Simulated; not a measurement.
# RbTe3Au3: a trial structure relaxed, part 2 of 2

The task: take a trial cell of RbTe3Au3 to zero force and stress.

DFT PBE, scalar-relativistic, plane waves, PAW. The steps go on from the part before.

### 5 Relaxation repeated from the relaxed cell

File input.yaml:

```yaml
crystal:
  lattice:
    - [6.0880138173, 0.0, 0.0]
    - [0.0, 6.0880138173, 0.0]
    - [0.0, 0.0, 6.0880138173]
  atoms:
    - { symbol: Rb, position: [0.5, 0.5, 0.5] }
    - { symbol: Te, position: [0.5, 0.5, 0.0] }
    - { symbol: Te, position: [0.0, 0.5, 0.5] }
    - { symbol: Te, position: [0.5, 0.0, 0.5] }
    - { symbol: Au, position: [0.5, 0.0, 0.0] }
    - { symbol: Au, position: [0.0, 0.5, 0.0] }
    - { symbol: Au, position: [0.0, 0.0, 0.5] }
basis:
  ecutwfc: 420
kpoints:
  mp_grid: { grid: [6, 6, 6] }
hamiltonian:
  xc: pbe
scf:
  occupations: { method: gaussian, width: 0.1 }
output:
  forces: true
  stress: true
  eigenvalues: true
  write_density: true
  write_potential: true
  elf: true
  volumetric_format: npy
relax:
  adjacent_minimum: "off"
  f_tol: 0.01
  max_steps: 80
  cell: { stress_tol: 0.05 }
```

Launch:

```sh
dft run input.yaml --threads 1 --pin off --max-ram 2048MiB --backend cpu --events-out ev --progress --plain --runs-dir out
```

Standard output (excerpt; [...] marks lines left out):

```text
Warning: RAYON_NUM_THREADS=1 ignored (pool sized by the plan → 1); use --threads N
[...]
Pseudopotentials: kind: paw
Pseudopotential: Rb, paw, valence charge 9, recommended cutoff 420 eV (normal), Rb.paw
Pseudopotential: Te, paw, valence charge 16, recommended cutoff 420 eV (normal), Te.paw
Pseudopotential: Au, paw, valence charge 19, recommended cutoff 420 eV (normal), Au.paw
Functional definition: PBE
[...]
Crystal: 7 atoms, lattice volume = 225.646 Å³
Basis set: ecut = 420 eV, 4385 PW (Γ), exchange–correlation on 90×90×90 points (8 copies of the dense FFT grid, shifted against one another)
Bands: 69, of which v1, the nominal top of the filled ones, is band 57 counted from 1 (56 counted from 0)
Symmetry: 48 space group operations
Space group: Pm-3m (ITA 221), of the structure as read, at distance tolerance 6.1e-5 Å
k-points: 20 of 216
[...]
  atom   6  Au     0.00000000    -0.00000000    -0.00000000
  atom   7  Au     0.00000000     0.00000000    -0.00000000
[...]
--- Stress (GPa, compression-positive) ---
       -0.000258       0.000000       0.000000
       -0.000000      -0.000258       0.000000
        0.000000       0.000000      -0.000258
  P = ⅓ Tr σ = -0.0003 GPa (-0.003 kbar)
--- Band table (eV; the first three rows and the last of 20) ---
[...]
--- Relaxed structure (1 steps of the walk, 1 accepted, 1 SCFs on fresh bases) ---
  F+E_penalty+E_count = -63652.95511433 eV   max|allowed force component| = 3.696e-29 eV/Å   (the final SCF, on the basis selected at the relaxed cell)
  cell:  # Å, volume = 225.6456 Å³
    - [6.0880138173, 0.0, 0.0]
    - [0.0, 6.0880138173, 0.0]
    - [0.0, 0.0, 6.0880138173]
  atoms:
    - { symbol: Rb, position: [0.5, 0.5, 0.5] }
    - { symbol: Te, position: [0.5, 0.5, 0.0] }
    - { symbol: Te, position: [0.0, 0.5, 0.5] }
    - { symbol: Te, position: [0.5, 0.0, 0.5] }
    - { symbol: Au, position: [0.5, 0.0, 0.0] }
    - { symbol: Au, position: [0.0, 0.5, 0.0] }
    - { symbol: Au, position: [0.0, 0.0, 0.5] }
```

It took 47 s on 1 thread of Arm Neoverse V2, shared host; peak memory 0.6 GiB.

Step by step:

```csv
step,E - E(step 1) (eV/cell),largest force component (eV/Å),pressure (GPa),volume (Å³)
1,0.0000,0.0000,0.00,225.65
2,0.0000,0.0000,0.00,225.65
```

Step 1 is the start. Step 2 repeats the geometry before it on a plane-wave basis chosen anew for that cell, so its energy need not be comparable with the rows above.

|  | before | after | change |
| --- | --- | --- | --- |
| a (Å) | 6.088 | 6.088 | 0.0 % |
| b (Å) | 6.088 | 6.088 | 0.0 % |
| c (Å) | 6.088 | 6.088 | 0.0 % |
| volume (Å³/atom) | 32.24 | 32.24 | 0.0 % |
| shortest distance (Å) | 3.044 | 3.044 | 0.0 % |
| space group (0.01 Å) | Pm-3m | Pm-3m | same |

The run keeps the 48 symmetry operations of the start, so it could not have lowered the symmetry.

Density in a lattice plane of the grid's cell (edges 6.09 and 6.09 Å, at 0.500 of the third edge), which holds Rb and Te and Au.

Ten even steps from ' ' (0.06 e/Å³) to '@' (16.31 e/Å³):
```
**++--..            ::++**++::            ..--++
--::..                ..::..                ..::
                                                
                                                
                                                
                                                
                                                
::..                  ......                  ..
##++::              ..........              ::++
@@##--              ....  ....              --##
##++::              ..........              ::++
::..                  ......                  ..
                                                
                                                
                                                
                                                
                                                
--::..                ..::..                ..::
**++--..            ::++**++::            ..--++
%%##==..          ..--##@@##--..          ..==##
```
Columns run along the first of these edges and rows up along the second, over one cell in 24 and 20 even steps from the bottom left corner. Atoms in the plane (fractional): Rb at (0.50, 0.50), Te at (0.50, 0.00), Te at (0.00, 0.50), Au at (0.00, 0.00).

ELF in the same plane.

Ten even steps from '0' (0.01) to '9' (0.85):
```
776532465520002556423567
665422356653335665322456
443322247776667774222334
222221125677777652112222
443321001223332210012334
566642000123332100024666
556775101589998510157765
235676214899999841267653
002577327996469972377520
001577327983038972377510
002577327996469972377520
235676214899999841267653
556775101589998510157765
566642000123332100024666
443321001223332210012334
222221125677777652112222
443322247776667774222334
665422356653335665322456
776532465520002556423567
986532465410001456423568
```
Columns run along the first of these edges and rows up along the second, over one cell in 24 and 20 even steps from the bottom left corner. Atoms in the plane (fractional): Rb at (0.50, 0.50), Te at (0.50, 0.00), Te at (0.00, 0.50), Au at (0.00, 0.00).

Both are smooth fields of the valence electrons: close to the nuclei they are not physical.

Outside the cores ELF peaks at 0.71 on the Te–Rb line, 1.2 Å from Te.

### 6 Changing settings: mp_grid.grid [8, 8, 8]

Edit input.yaml of step 5 so:

```diff
@@ -16,3 +16,3 @@
 kpoints:
-  mp_grid: { grid: [6, 6, 6] }
+  mp_grid: { grid: [8, 8, 8] }
 hamiltonian:
@@ -23,12 +23,3 @@
   forces: true
+  eigenvalues: true
   stress: true
-  eigenvalues: true
-  write_density: true
-  write_potential: true
-  elf: true
-  volumetric_format: npy
-relax:
-  adjacent_minimum: "off"
-  f_tol: 0.01
-  max_steps: 80
-  cell: { stress_tol: 0.05 }
```

Launch:

```sh
dft run input.yaml --threads 1 --pin off --max-ram 2048MiB --backend cpu --events-out ev --progress --plain --runs-dir out
```

Standard output (excerpt; [...] marks lines left out):

```text
Warning: RAYON_NUM_THREADS=1 ignored (pool sized by the plan → 1); use --threads N
[...]
[... 5 set-up lines as earlier in the session ...]
[...]
Crystal: 7 atoms, lattice volume = 225.646 Å³
Basis set: ecut = 420 eV, 4385 PW (Γ), exchange–correlation on 90×90×90 points (8 copies of the dense FFT grid, shifted against one another)
Bands: 69, of which v1, the nominal top of the filled ones, is band 57 counted from 1 (56 counted from 0)
[... 2 set-up lines as earlier in the session ...]
k-points: 35 of 512
[...]
SCF iter   9: F=-63652.811133 eV  HF=-63652.811133 eV  |F-HF|=1.22e-9  |Δ(HF+E_count)|=   3.82e-8  Δρ=1.47e-6  dr2=7.60e-9  ethr=8.77e-11  ⟨swp⟩=11.5  Hψ=10545  notcnv=0
[...]
SCF converged after 9 iterations
Free energy (F): -63652.811133 eV
[...]
E sigma→0 (E₀):  -63652.780917 eV
Entropy (-TS):   -0.060432 eV (-8.633 meV/atom)
Fermi energy:    8.216118 eV
[...]
--- Forces (eV/Å), atoms counted from 1 ---
  atom   1  Rb     0.00000000     0.00000000    -0.00000000
  atom   2  Te     0.00000000     0.00000000     0.00000000
  atom   3  Te     0.00000000     0.00000000     0.00000000
  atom   4  Te     0.00000000    -0.00000000     0.00000000
  atom   5  Au     0.00000000    -0.00000000    -0.00000000
  atom   6  Au     0.00000000     0.00000000    -0.00000000
  atom   7  Au     0.00000000     0.00000000     0.00000000
[...]
--- Stress (GPa, compression-positive) ---
        0.113259      -0.000000       0.000000
       -0.000000       0.113259       0.000000
        0.000000       0.000000       0.113259
  P = ⅓ Tr σ = 0.1133 GPa (1.133 kbar)
--- Band table (eV; the first three rows and the last of 35) ---
[...]
```

Wall time 31 s (1 thread of Arm Neoverse V2, shared host); peak memory 0.69 GiB.

```csv
run,ending,energy change,pressure (GPa),gap (eV),force (eV/Å),cycles,time
step 5,converged,0,0.0,0.00,0.00,-,47 s
variant,converged,+20.6 meV/atom,0.1,0.00,0.00,9,31 s
```

Changing the k-point mesh moves the energy by +20.6 meV/atom. Sampling errors of the energy have no fixed sign.

### 7 What came out

The summary covers parts 1 to 2. Changes of volume or cell count from the first structure of part 1.

| quantity | value |
| --- | --- |
| symmetry at the end (tolerance 0.05 Å) | space group Pm-3m (No. 221) |
| conventional cell | a = 6.088 Å, b = 6.088 Å, c = 6.088 Å, α = 90.00°, β = 90.00°, γ = 90.00° |
| volume | 32.24 Å³/atom |
| energy over the elements | +0.32 eV/atom |
| gap on the mesh | none (metal) |

In words: The space group Pm-3m (No. 221) is kept, and the volume per atom grows by 7.5 % from the first guess. The formation energy is positive, so the separate elements lie lower. No finished test with a distortion of lower symmetry is shown, so the end may be a saddle point. The runs treat Au, Te without spin-orbit coupling.
